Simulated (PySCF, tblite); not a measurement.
**C₆H₁₁GaO: geometry, infrared bands and NMR shifts**

Wanted: the infrared bands and NMR shifts of C₆H₁₁GaO (`C=[C]([GaH2])OCC1CC1`), by calculation.

Programs: tblite 0.8.0 and PySCF 2.14.0, with density-fitted response routines of our own. Each step states its level of theory. These are calculated values for one molecule in the gas phase, unless marked as measured. Atoms are numbered from 0 throughout.

### Step 1. The starting structure

19 atoms, charge 0, multiplicity 1; geometry from: force field or distance geometry start.

Bonds of the start (Å): C0–C1 1.32, C1–Ga2 2.14, C1–O3 1.37, O3–C4 1.43, C4–C5 1.50, C5–C6 1.52, C6–C7 1.52, C7–C5 1.47, C0–H8 1.09, C0–H9 1.10, Ga2–H10 1.43, Ga2–H11 1.66, C4–H12 1.10, C4–H13 1.11, C5–H14 1.12, C6–H15 1.11, C6–H16 1.11, C7–H17 1.11, C7–H18 1.13.

### Step 2. Geometry optimisation with GFN2-xTB

What the job is given:

```
{"job": {"kind": "relax", "xc": "GFN2-xTB", "basis": "xTB"}, "charge": 0, "multiplicity": 1}
C      2.122600    -1.612500    -0.872800
C      1.890800    -0.454700    -0.284900
Ga     3.445000     0.870600     0.350100
O      0.669600     0.069500     0.030600
C     -0.458900    -0.690700     0.473300
C     -1.553100     0.318700     0.682400
C     -1.903300     1.113400    -0.567200
C     -2.902500     0.205700     0.122600
H      3.172200    -1.871100    -1.043900
H      1.317500    -2.290100    -1.184100
H      3.503100     0.773400     1.772000
H      3.454800     2.319700    -0.461800
H     -0.717600    -1.383400    -0.342200
H     -0.212200    -1.238300     1.404900
H     -1.403800     0.909300     1.621200
H     -1.980700     2.208100    -0.421000
H     -1.492000     0.699300    -1.514700
H     -3.249400    -0.620600    -0.529400
H     -3.711900     0.683000     0.757400
```

On the command line:

```sh
$ OMP_NUM_THREADS=1 python probes_run.py task.json out
```

One launch serves the whole session: the jobs run in the order shown.

What it wrote:

```text
step      E/eV     max force
  0    -641.75531    3.412
  1    -642.12361    2.057
  2    -642.35876    1.226
  3    -642.44299    1.062
  4    -642.50483    1.060
  5    -642.58836    1.009
  6    -642.66614    0.681
  7    -642.71477    0.489
  8    -642.74567    0.408
  9    -642.76929    0.341
 10    -642.78596    0.257
 11    -642.79986    0.291
 12    -642.81849    0.333
 13    -642.83947    0.427
 14    -642.86132    0.444
 15    -642.88568    0.416
 16    -642.91320    0.391
 17    -642.93836    0.389
 18    -642.95812    0.279
 19    -642.97177    0.222
 20    -642.98060    0.233
 21    -642.98795    0.215
 22    -642.99450    0.225
 23    -643.00055    0.209
 24    -643.00617    0.206
 25    -643.01119    0.171
 26    -643.01557    0.135
 27    -643.01976    0.145
 28    -643.02471    0.201
 29    -643.03051    0.206
 30    -643.03533    0.143
 31    -643.03817    0.122
 32    -643.04023    0.145
 33    -643.04254    0.138
 34    -643.04632    0.134
 35    -643.04977    0.135
 36    -643.05296    0.119
 37    -643.05594    0.142
 38    -643.05896    0.132
 39    -643.06136    0.100
 40    -643.06297    0.098
 41    -643.06417    0.075
 42    -643.06534    0.095
 43    -643.06654    0.081
 44    -643.06761    0.072
 45    -643.06852    0.071
 46    -643.06945    0.076
 47    -643.07048    0.088
 48    -643.07153    0.080
 49    -643.07259    0.092
 50    -643.07385    0.098
 51    -643.07571    0.126
 52    -643.07837    0.150
 53    -643.08139    0.123
 54    -643.08383    0.101
 55    -643.08553    0.084
 56    -643.08721    0.098
 57    -643.08911    0.111
 58    -643.09076    0.086
 59    -643.09192    0.076
 60    -643.09279    0.065
 61    -643.09365    0.088
 62    -643.09451    0.071
 63    -643.09517    0.066
 64    -643.09566    0.063
 65    -643.09616    0.053
 66    -643.09673    0.053
 67    -643.09725    0.049
 68    -643.09764    0.047
 69    -643.09797    0.045
 70    -643.09831    0.057
 71    -643.09868    0.046
 72    -643.09904    0.044
 73    -643.09939    0.051
 74    -643.09974    0.049
 75    -643.10007    0.048
 76    -643.10030    0.031
 77    -643.10044    0.027
 78    -643.10059    0.031
 79    -643.10082    0.049
 80    -643.10113    0.051
 81    -643.10147    0.045
 82    -643.10174    0.038
 83    -643.10195    0.036
 84    -643.10217    0.044
 85    -643.10239    0.037
 86    -643.10258    0.028
 87    -643.10274    0.036
 88    -643.10293    0.046
 89    -643.10326    0.057
 90    -643.10378    0.060
 91    -643.10439    0.067
 92    -643.10487    0.068
 93    -643.10520    0.053
 94    -643.10549    0.044
 95    -643.10584    0.047
 96    -643.10620    0.050
 97    -643.10650    0.051
 98    -643.10672    0.040
 99    -643.10695    0.040
100    -643.10719    0.043
101    -643.10738    0.034
102    -643.10751    0.032
103    -643.10763    0.037
104    -643.10779    0.043
105    -643.10801    0.036
106    -643.10821    0.031
107    -643.10834    0.024
108    -643.10842    0.026
109    -643.10853    0.027
110    -643.10868    0.027
111    -643.10884    0.032
112    -643.10899    0.031
113    -643.10913    0.038
114    -643.10926    0.031
115    -643.10936    0.025
116    -643.10943    0.024
117    -643.10949    0.020
118    -643.10956    0.025
119    -643.10964    0.021
120    -643.10974    0.023
121    -643.10984    0.021
122    -643.10997    0.026
123    -643.11010    0.025
124    -643.11019    0.017
125    -643.11025    0.013
126    -643.11029    0.018
127    -643.11035    0.020
128    -643.11042    0.017
129    -643.11047    0.017
130    -643.11052    0.015
131    -643.11057    0.022
132    -643.11063    0.023
133    -643.11069    0.018
134    -643.11073    0.019
135    -643.11078    0.016
136    -643.11082    0.016
137    -643.11090    0.021
138    -643.11101    0.025
139    -643.11114    0.035
140    -643.11131    0.038
141    -643.11151    0.030
142    -643.11173    0.038
143    -643.11193    0.040
144    -643.11211    0.038
145    -643.11228    0.042
146    -643.11247    0.041
147    -643.11268    0.029
148    -643.11286    0.024
149    -643.11293    0.017
150    -643.11299    0.015
151    -643.11302    0.012
152    -643.11303    0.006
```

Relaxation path: (not every step is listed)

| step | energy from step 0 (eV) | largest force (eV/Å) |
| --- | --- | --- |
| 0 | 0.0000 | 3.4119 |
| 1 | -0.3683 | 2.0567 |
| 2 | -0.6034 | 1.2256 |
| 3 | -0.6877 | 1.0615 |
| 4 | -0.7495 | 1.0598 |
| 5 | -0.8330 | 1.0086 |
| 6 | -0.9108 | 0.6812 |
| 7 | -0.9595 | 0.4892 |
| 8 | -0.9904 | 0.4075 |
| 21 | -1.2326 | 0.2154 |
| 34 | -1.2910 | 0.1339 |
| 47 | -1.3152 | 0.0877 |
| 60 | -1.3375 | 0.0654 |
| 73 | -1.3441 | 0.0511 |
| 86 | -1.3473 | 0.0282 |
| 99 | -1.3516 | 0.0398 |
| 112 | -1.3537 | 0.0308 |
| 125 | -1.3549 | 0.0130 |
| 138 | -1.3557 | 0.0253 |
| 147 | -1.3574 | 0.0293 |
| 148 | -1.3575 | 0.0242 |
| 149 | -1.3576 | 0.0173 |
| 150 | -1.3577 | 0.0146 |
| 151 | -1.3577 | 0.0118 |
| 152 | -1.3577 | 0.0065 |

Close pairs (by a distance rule), those that changed most:

| bond | before (Å) | after (Å) | change (Å) |
| --- | --- | --- | --- |
| Ga2–O3 | 2.906 | 2.088 | -0.818 |
| C1–Ga2 | 2.139 | 1.979 | -0.160 |
| Ga2–H10 | 1.426 | 1.558 | +0.131 |
| Ga2–H11 | 1.661 | 1.558 | -0.103 |
| C1–O3 | 1.366 | 1.426 | +0.060 |
| C7–H18 | 1.134 | 1.079 | -0.055 |
| C5–H14 | 1.119 | 1.083 | -0.036 |
| C5–C7 | 1.465 | 1.499 | +0.034 |

The next job starts from the end point, and lists it.

### Step 3. Infrared spectrum with GFN2-xTB

What the job is given:

```
{"job": {"kind": "ir", "xc": "GFN2-xTB", "basis": "xTB"}, "charge": 0, "multiplicity": 1}
C      2.150803    -1.999471    -0.636881
C      2.151667    -0.746102    -0.216397
Ga     2.750227     1.072422     0.284030
O      0.982107    -0.033679     0.180636
C     -0.299467    -0.658122     0.136812
C     -1.319115     0.337053     0.622466
C     -1.831849     1.379830    -0.326472
C     -2.728675     0.266624     0.117538
H      3.081603    -2.462185    -0.917363
H      1.267449    -2.616890    -0.723007
H      3.018368     1.408932     1.781074
H      2.711559     2.215065    -0.774888
H     -0.518017    -0.961351    -0.894489
H     -0.285470    -1.547512     0.780752
H     -1.163685     0.633928     1.652726
H     -2.013808     2.372904     0.053270
H     -1.461295     1.363905    -1.340207
H     -2.974333    -0.507369    -0.593673
H     -3.527873     0.491267     0.806609
```

What it wrote:

```text
mode    cm-1     km/mol
  1      31.0      0.01
  2      53.2      0.02
  3      81.0      0.98
  4     117.4      0.82
  5     155.9      1.61
  6     184.4      7.21
  7     253.5      5.80
  8     295.0      8.62
  9     346.7     25.83
 10     386.6     15.63
 11     423.0     90.90
 12     437.9    107.45
 13     440.6     86.69
 14     592.0      2.65
 15     693.2    350.45
 16     704.2      7.43
 17     794.8      0.61
 18     844.5     10.80
 19     853.5     41.38
 20     856.8     61.74
 21     903.6     45.13
 22     926.0      1.35
 23     992.1     35.87
 24    1015.6     10.51
 25    1048.6     30.02
 26    1066.3     60.37
 27    1071.2      0.57
 28    1080.5      4.91
 29    1096.1      0.62
 30    1151.2      0.08
 31    1155.1      1.76
 32    1213.0      2.28
 33    1247.0      1.33
 34    1305.5      4.60
 35    1391.8      0.22
 36    1396.6      2.56
 37    1438.7      0.21
 38    1472.8      1.49
 39    1492.6      0.61
 40    1644.7    160.91
 41    1675.8    715.92
 42    1683.4     37.19
 43    2896.0     36.75
 44    2916.4     22.07
 45    3047.4     53.04
 46    3048.9     28.02
 47    3092.0     22.08
 48    3093.0     11.63
 49    3099.8     12.59
 50    3115.9     54.35
 51    3117.9     13.83
```

The strongest bands and the atoms that carry them (share of the mass-weighted mode):

| cm⁻¹ | km/mol | atoms |
| --- | --- | --- |
| 423 | 90.9 | H10 21 %, H11 20 %, C5 13 % |
| 438 | 107.5 | H11 31 %, H10 31 %, C1 23 % |
| 441 | 86.7 | H10 30 %, H11 28 % |
| 693 | 350.4 | H10 48 %, H11 48 % |
| 857 | 61.7 | O3 22 %, C4 13 % |
| 1066 | 60.4 | C1 22 %, H8 16 %, H9 13 %, O3 13 % |
| 1645 | 160.9 | H11 51 %, H10 40 % |
| 1676 | 715.9 | H10 53 %, H11 45 % |

### Step 4. Nuclear shieldings: PBE0/pcSseg-1

Same as in step 3 but for these lines:

```diff
@@ -1,2 +1,2 @@
-{"job": {"kind": "ir", "xc": "GFN2-xTB", "basis": "xTB"}, "charge": 0, "multiplicity": 1}
+{"job": {"kind": "nmr", "xc": "PBE0", "basis": "pcSseg-1"}, "charge": 0, "multiplicity": 1}
 C      2.150803    -1.999471    -0.636881
```

Level: GIAO PBE0/pcSseg-1 NMR shielding, non-relativistic, gas phase.

What it wrote:

```text
coarse grid: 70872 points
cycle   1  E = -2234.2570245204  dE =  5.351e-01  |g| = 1.067e+00  |ddm| = 4.010e+00
cycle   2  E = -2234.1826156725  dE =  7.441e-02  |g| = 1.279e+00  |ddm| = 1.214e+00
cycle   3  E = -2234.3710010510  dE = -1.884e-01  |g| = 1.529e-01  |ddm| = 7.599e-01
cycle   4  E = -2234.3737839273  dE = -2.783e-03  |g| = 8.712e-02  |ddm| = 1.412e-01
cycle   5  E = -2234.3751402040  dE = -1.356e-03  |g| = 1.226e-02  |ddm| = 6.927e-02
cycle   6  E = -2234.3751684103  dE = -2.821e-05  |g| = 6.052e-03  |ddm| = 1.569e-02
cycle   7  E = -2234.3751773267  dE = -8.916e-06  |g| = 9.211e-04  |ddm| = 5.056e-03
final grid: 150840 points
cycle   8  E = -2234.3751278238  dE =  1.385e-07  |g| = 1.297e-03  |ddm| = 2.538e-03
cycle   9  E = -2234.3751270871  dE =  7.367e-07  |g| = 2.155e-03  |ddm| = 2.529e-03
cycle  10  E = -2234.3751282157  dE = -1.129e-06  |g| = 1.977e-04  |ddm| = 1.676e-03
cycle  11  E = -2234.3751282238  dE = -8.099e-09  |g| = 4.489e-05  |ddm| = 1.905e-04
cycle  12  E = -2234.3751282241  dE = -3.456e-10  |g| = 9.122e-06  |ddm| = 3.379e-05
converged SCF energy = -2234.3751282241

GIAO shielding tensors (ppm)
atom      isotropic    diamagn.    paramagn.     s11        s22        s33       span
  0 C       91.571     258.731    -167.160     -9.914    114.235    170.392    180.306
  1 C        3.978     257.259    -253.281   -104.883     14.694    102.121    207.004
  2 Ga    1487.423    2639.635   -1152.212   1225.901   1458.883   1777.485    551.584
  3 O      215.511     404.804    -189.293     80.128    271.042    295.364    215.237
  4 C      111.887     247.175    -135.288     92.664     96.953    146.043     53.378
  5 C      174.240     247.341     -73.101    141.547    164.111    217.063     75.516
  6 C      180.603     252.211     -71.608    148.153    177.382    216.272     68.119
  7 C      183.445     256.703     -73.258    157.034    178.302    214.998     57.965
  8 H       26.862      27.472      -0.610     24.812     25.407     30.367      5.555
  9 H       26.587      33.506      -6.918     23.628     24.408     31.726      8.097
 10 H       26.440      29.162      -2.721     20.007     22.352     36.963     16.956
 11 H       26.437      29.255      -2.818     19.837     22.667     36.808     16.971
 12 H       29.025      34.329      -5.304     23.687     31.510     31.878      8.190
 13 H       27.298      32.804      -5.506     22.012     28.828     31.055      9.043
 14 H       30.571      32.382      -1.811     24.044     28.398     39.273     15.230
 15 H       31.080      31.028       0.052     25.867     26.182     41.192     15.325
 16 H       31.475      32.429      -0.954     26.634     28.316     39.474     12.840
 17 H       31.549      32.155      -0.605     25.292     28.848     40.508     15.216
 18 H       31.122      30.464       0.658     25.126     26.622     41.619     16.493
```

Run time: 82 s. Hardware: 1 thread of Arm Neoverse N1, shared host; peak memory 0.88 GiB.

The references, computed at this level on geometries of the same kind, shield at (ppm): 1H TMS 31.72, 13C TMS 186.9, 17O H2O 336.1. Their shielding less the atom's gives the shift. The references are single molecules in the gas phase, so shifts against H2O, NH3, PH3, H3PO4 or CFCl3 are not on the usual liquid scales and can be off by tens of ppm. Atoms listed in one row are averaged.

| atoms | environment | σ (ppm) | δ (ppm) |
| --- | --- | --- | --- |
| C1 | alkene carbon bearing oxygen | 4.0 | 182.9 |
| C0 | β carbon of an enol-ether or enamine type C=C | 91.6 | 95.4 |
| C4 | sp3 CH2 bonded to O | 111.9 | 75.0 |
| C5 | three-membered-ring carbon | 174.2 | 12.7 |
| C6, C7 | three-membered-ring carbon | 182.0 | 4.9 |
| H10, H11 |  | 26.44 | 5.28 |
| H9 | hydrogen on a β carbon of an enol-ether or enamine type C=C | 26.59 | 5.13 |
| H8 | hydrogen on a β carbon of an enol-ether or enamine type C=C | 26.86 | 4.86 |
| H12, H13 | hydrogen on an sp3 CH2 bonded to O | 28.16 | 3.56 |
| H14 | hydrogen on a three-membered-ring carbon | 30.57 | 1.15 |
| H15, H18 | hydrogen on a three-membered-ring carbon | 31.10 | 0.62 |
| H16, H17 | hydrogen on a three-membered-ring carbon | 31.51 | 0.20 |
| Ga2 |  | 1487 | – |
| O3 |  | 215.5 | 120.6 |

The run also stored atomic charges by several schemes (e):

| atoms | Mulliken | IAO | Hirshfeld | ESP fit |
| --- | --- | --- | --- | --- |
| C0 | -0.24 | -0.40 | -0.16 | -0.48 |
| C1 | -0.14 | -0.07 | -0.07 | -0.19 |
| Ga2 | 0.67 | 0.52 | 0.37 | 0.67 |
| O3 | -0.63 | -0.32 | -0.09 | -0.09 |
| C4 | 0.17 | -0.05 | 0.02 | -0.20 |
| C5 | -0.32 | -0.13 | -0.04 | -0.13 |
| C6, C7 | -0.19 | -0.29 | -0.09 | -0.31 |

Mayer bond orders: C0–C1 1.97, C1–Ga2 0.63, C1–O3 0.77, O3–C4 0.82, C4–C5 1.04, C5–C6 0.94, C6–C7 0.98, C7–C5 0.95.

Ring of atoms C5, C6, C7: NICS(0) -43.8, NICS(1) -8.6, NICS(1)zz -22.7 ppm (means of both faces).

In rings of three or four atoms NICS is ruled by the nearby σ bonds, so it says little on aromaticity.

### Step 5. Summary of results

| quantity | value |
| --- | --- |
| strongest single infrared mode (GFN2-xTB) | 1676 cm⁻¹, 716 km/mol |
| zero-point energy (GFN2-xTB) | 90.7 kcal/mol |
| 13C shifts against TMS (PBE0/pcSseg-1, means over atoms taken as alike) | 182.9, 95.4, 75.0, 12.7, 4.9 ppm |
| 1H shifts against TMS (PBE0/pcSseg-1, means over atoms taken as alike) | 5.28, 5.13, 4.86, 3.56, 1.15, 0.62, 0.20 ppm |
| 17O shifts against H2O (PBE0/pcSseg-1) | 120.6 ppm |
| shieldings of Ga (PBE0/pcSseg-1) | Ga2 1487.4 ppm |

Relaxing lowered the energy by 1.358 eV in 152 steps; the close pair that moved most is Ga2–O3, from 2.906 to 2.088 Å. No mode is imaginary among the 51: a minimum at this level. The strongest single mode, at 1676 cm⁻¹, moves mainly H10 and H11. GFN2-xTB is a fitted tight-binding method: band positions and strengths are rough. Its intensities can rank the bands wrongly. C1 (alkene carbon bearing oxygen) lies farthest downfield among carbon, at 182.9 ppm; an sp2 carbon further deshielded by the attached heteroatom. At PBE0/pcSseg-1: Shielding is most anisotropic at Ga2 (span 552 ppm, paramagnetic term -1152 ppm). Spin-orbit coupling is left out, which matters for shieldings and couplings at and beside the heavy atoms.
